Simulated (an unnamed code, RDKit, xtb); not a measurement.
# C3H10F2Si2: which of the isomers drawn lies lowest?, part 2 of 2

Which of a sample of isomers of C3H10F2Si2 is the most stable in the gas at 298.15 K, and what are its properties? The sample is small against all isomers, and the most stable one of this formula need not be in it.

xtb, the unnamed code and PySCF; isolated molecules.

### 10 c517a at MP2/def2-TZVPP

Contents of input.yaml:

```yaml
crystal:
  periodic: [false, false, false]
  atoms:
    - symbol: C
      position_ang: [0.903654, -2.183603, -0.304952]
    - symbol: C
      position_ang: [-0.017802, -0.979975, -0.236869]
    - symbol: C
      position_ang: [-0.639514, 1.892872, 0.654890]
    - symbol: F
      position_ang: [-1.111706, -1.272751, 0.617453]
    - symbol: F
      position_ang: [-1.094260, 1.485492, -2.131968]
    - symbol: Si
      position_ang: [0.757852, 0.624247, 0.472972]
    - symbol: Si
      position_ang: [-1.179112, 2.655361, -0.967068]
    - symbol: H
      position_ang: [1.339203, -2.416767, 0.687830]
    - symbol: H
      position_ang: [0.351746, -3.078565, -0.659027]
    - symbol: H
      position_ang: [1.736164, -1.991806, -1.012479]
    - symbol: H
      position_ang: [-0.441611, -0.753331, -1.241187]
    - symbol: H
      position_ang: [1.361104, 0.314052, 1.817443]
    - symbol: H
      position_ang: [1.844424, 1.133536, -0.439416]
    - symbol: H
      position_ang: [-1.487350, 1.343504, 1.117951]
    - symbol: H
      position_ang: [-0.338010, 2.702374, 1.353738]
    - symbol: H
      position_ang: [-2.596949, 3.149823, -0.938186]
    - symbol: H
      position_ang: [-0.249503, 3.760626, -1.378321]
basis:
  gaussian:
    orbitals: def2-TZVPP
correlation:
  method: mp2
  frozen_orbitals: {F: 1, C: 1, H: 0, Si: 5}
```

The run is started by

```
dft run input.yaml --threads 4 --pin off --max-ram 7830MiB --events-out events.jsonl --progress --plain --runs-dir runs
```

The program printed:

```text
Warning: RAYON_NUM_THREADS=4 ignored (pool sized by the plan → 4); use --threads N
Functional definition: HF
  name "HF"
  exchange = exact_x
  correlation = 0
2227 factors; integrals over basis functions are off by at most 8.8e-4 eV
mean field evaluation 1: about -24386.8325 eV, gradient 4.5e1 eV
mean field evaluation 2: about -24387.1674 eV, gradient 4.5e1 eV
mean field evaluation 4: about -24392.1363 eV, gradient 5.1e0 eV
mean field evaluation 8: about -24392.2269 eV, gradient 2.8e-1 eV
mean field evaluation 16: about -24392.2272 eV, gradient 1.1e-6 eV
mean field -24392.22720440 eV, -896.3978161164 hartree, gradient 1.1e-6 eV, S^2 0.000000; 0 other end points of the search recorded, 0 dependent functions left out
15 core orbitals not correlated: weight in the atoms' cores, before any rotation towards them, 1.000 or more for the frozen orbitals, at most 0.000 for the correlated occupied ones
reference -24392.22720440 eV, -896.3978161164 hartree; 22, 22 occupied and 342, 342 virtual orbitals, 2227 factors
second order -34.55499297 eV of doubles, -0.00000000 eV of singles
Total energy: -24426.78219737 eV, -897.6676886858 hartree
```

It took 9.6 s on 4 threads of Arm Neoverse V2, shared host; peak memory 1.4 GiB.

### 11 c419d at CCSD(T)/def2-SVP

Contents of input.yaml:

```yaml
crystal:
  periodic: [false, false, false]
  atoms:
    - {symbol: C, position_ang: [-1.634360, -1.324970, -1.177706]}
    - {symbol: C, position_ang: [-1.107878, -0.049218, -0.540950]}
    - {symbol: C, position_ang: [0.385754, -0.158901, -0.159793]}
    - {symbol: F, position_ang: [-1.625537, -2.348129, -0.257129]}
    - {symbol: F, position_ang: [-2.927172, -1.152497, -1.594102]}
    - {symbol: Si, position_ang: [-2.142764, 0.469441, 0.995263]}
    - {symbol: Si, position_ang: [1.629231, -0.256791, -1.601715]}
    - {symbol: H, position_ang: [-1.037305, -1.667850, -2.055694]}
    - {symbol: H, position_ang: [-1.250282, 0.755404, -1.296781]}
    - {symbol: H, position_ang: [-1.843917, -0.442567, 2.151008]}
    - {symbol: H, position_ang: [-1.696398, 1.860538, 1.358686]}
    - {symbol: H, position_ang: [-3.617764, 0.480651, 0.717582]}
    - {symbol: H, position_ang: [0.536303, -1.038309, 0.502745]}
    - {symbol: H, position_ang: [0.689004, 0.725857, 0.441346]}
    - {symbol: H, position_ang: [3.032609, -0.229172, -1.060710]}
    - {symbol: H, position_ang: [1.428489, 0.921032, -2.519078]}
    - {symbol: H, position_ang: [1.456698, -1.514184, -2.412301]}
basis:
  gaussian:
    orbitals: def2-SVP
correlation:
  method: ccsd_t
  frozen_orbitals: {F: 1, C: 1, H: 0, Si: 5}
```

The run is started by

```
dft run input.yaml --threads 4 --pin off --max-ram 7830MiB --events-out events.jsonl --progress --plain --runs-dir runs
```

The program printed, shortened:

```text
Warning: RAYON_NUM_THREADS=4 ignored (pool sized by the plan → 4); use --threads N
[... 2 set-up lines as earlier in the session ...]
[...]
1543 factors; integrals over basis functions are off by at most 1.2e-3 eV
[...]
mean field -24374.09411126 eV, -895.7314372346 hartree, gradient 1.4e-6 eV, S^2 0.000000; 0 other end points of the search recorded, 0 dependent functions left out
15 core orbitals not correlated: weight in the atoms' cores, before any rotation towards them, 1.000 or more for the frozen orbitals, at most 0.000 for the correlated occupied ones
reference -24374.09411126 eV, -895.7314372346 hartree; 22, 22 occupied and 119, 119 virtual orbitals, 1543 factors
second order -27.06072766 eV of doubles, -0.00000000 eV of singles
cycle   1  -28.30995871 eV  change    -1.2e0 eV  update   1.2e-1
[...]
cycle   9  -29.23897499 eV  change   -1.5e-5 eV  update   1.4e-5
perturbative correction -0.74841422 eV, -0.0275037152 hartree
Total energy: -24404.08150047 eV, -896.8334534618 hartree
```

Run time: 35 s. Hardware: 4 threads of Arm Neoverse V2, shared host; peak memory 1.5 GiB.

### 12 The ranking

Energies in kcal/mol from c517a; G adds the thermal terms to the CCSD(T)/def2-SVP + MP2/def2-TZVPP - MP2/def2-SVP energy. The columns left of the relaxed level are at the tight-binding geometries.

```tsv
label	SMILES	spin	GFN2-xTB	HF/STO-3G	r2SCAN-D4/def2-SVP	PBE-D3(BJ)/def2-SVP	HF/def2-SVP	MP2/def2-SVP	CCSD(T)/def2-SVP + MP2/def2-TZVPP - MP2/def2-SVP	G	share at equilibrium	T1
c517a	C[C@@H](F)[SiH2]C[SiH2]F	singlet	0.0	0.0	0.0	0.0	0.0	0.0	0.0	0.0	100.0 %	0.011
c419d	FC(F)[C@@H]([SiH3])C[SiH3]	singlet	33.0	20.7	43.5	42.0	46.2	45.5	51.5	49.0	< 0.1 %	0.011
```

Lowest found: c517a, `C[C@@H](F)[SiH2]C[SiH2]F`, a singlet. Bond lengths: C1–C2 1.517 Å, C2–F4 1.419 Å, C2–Si6 1.918 Å, C3–Si6 1.896 Å, C3–Si7 1.872 Å, F5–Si7 1.653 Å, C1–H8 1.109 Å, C1–H9 1.109 Å, C1–H10 1.109 Å, C2–H11 1.113 Å, Si6–H12 1.506 Å, Si6–H13 1.507 Å, C3–H14 1.111 Å, C3–H15 1.111 Å, Si7–H16 1.502 Å, Si7–H17 1.502 Å. Some angles: C1–C2–F4 109.4°, C1–C2–Si6 115.8°, F4–C2–Si6 105.2°, C2–Si6–C3 107.3°, Si6–C3–Si7 113.7°, C3–Si7–F5 107.9°, C1–C2–H11 110.6°, F4–C2–H11 107.0°, Si6–C2–H11 108.5°, C2–C1–H8 111.4°.

```xyz
17

C     0.9037   -2.1836   -0.3050
C    -0.0178   -0.9800   -0.2369
C    -0.6395    1.8929    0.6549
F    -1.1117   -1.2728    0.6175
F    -1.0943    1.4855   -2.1320
Si    0.7579    0.6242    0.4730
Si   -1.1791    2.6554   -0.9671
H     1.3392   -2.4168    0.6878
H     0.3517   -3.0786   -0.6590
H     1.7362   -1.9918   -1.0125
H    -0.4416   -0.7533   -1.2412
H     1.3611    0.3141    1.8174
H     1.8444    1.1335   -0.4394
H    -1.4873    1.3435    1.1180
H    -0.3380    2.7024    1.3537
H    -2.5969    3.1498   -0.9382
H    -0.2495    3.7606   -1.3783
```

### 13 Results

This closing draws on all 2 parts.

| quantity | value |
| --- | --- |
| lowest structure found | C[C@@H](F)[SiH2]C[SiH2]F, singlet |
| next finalist | FC(F)[C@@H]([SiH3])C[SiH3], singlet, 49.0 kcal/mol higher in G |
| share at equilibrium, among the finalists | 100.0 % |
| funnel | 20 starts, 20 minima at GFN2-xTB, 6 screening runs, 3 relaxed, 2 ranked |

`C[C@@H](F)[SiH2]C[SiH2]F` comes out lowest. The margin of 49.0 kcal/mol over the next finalist is beyond the usual error of the last level; it says nothing of structures that weren't ranked. GFN2-xTB, HF/STO-3G, r2SCAN-D4/def2-SVP, PBE-D3(BJ)/def2-SVP, HF/def2-SVP and MP2/def2-SVP already put its bonding pattern lowest among the structures in one piece. 2 minima inside the window were never screened. The search is not exhaustive (a finite list of starts, one conformer a finalist), so a lower isomer can't be ruled out. Only 5 drawn patterns were tried, so whole families of isomers are missing, and the result ranks this sample alone. The lowest isomer need not be the one that is made and kept in a bottle, which depends on barriers.
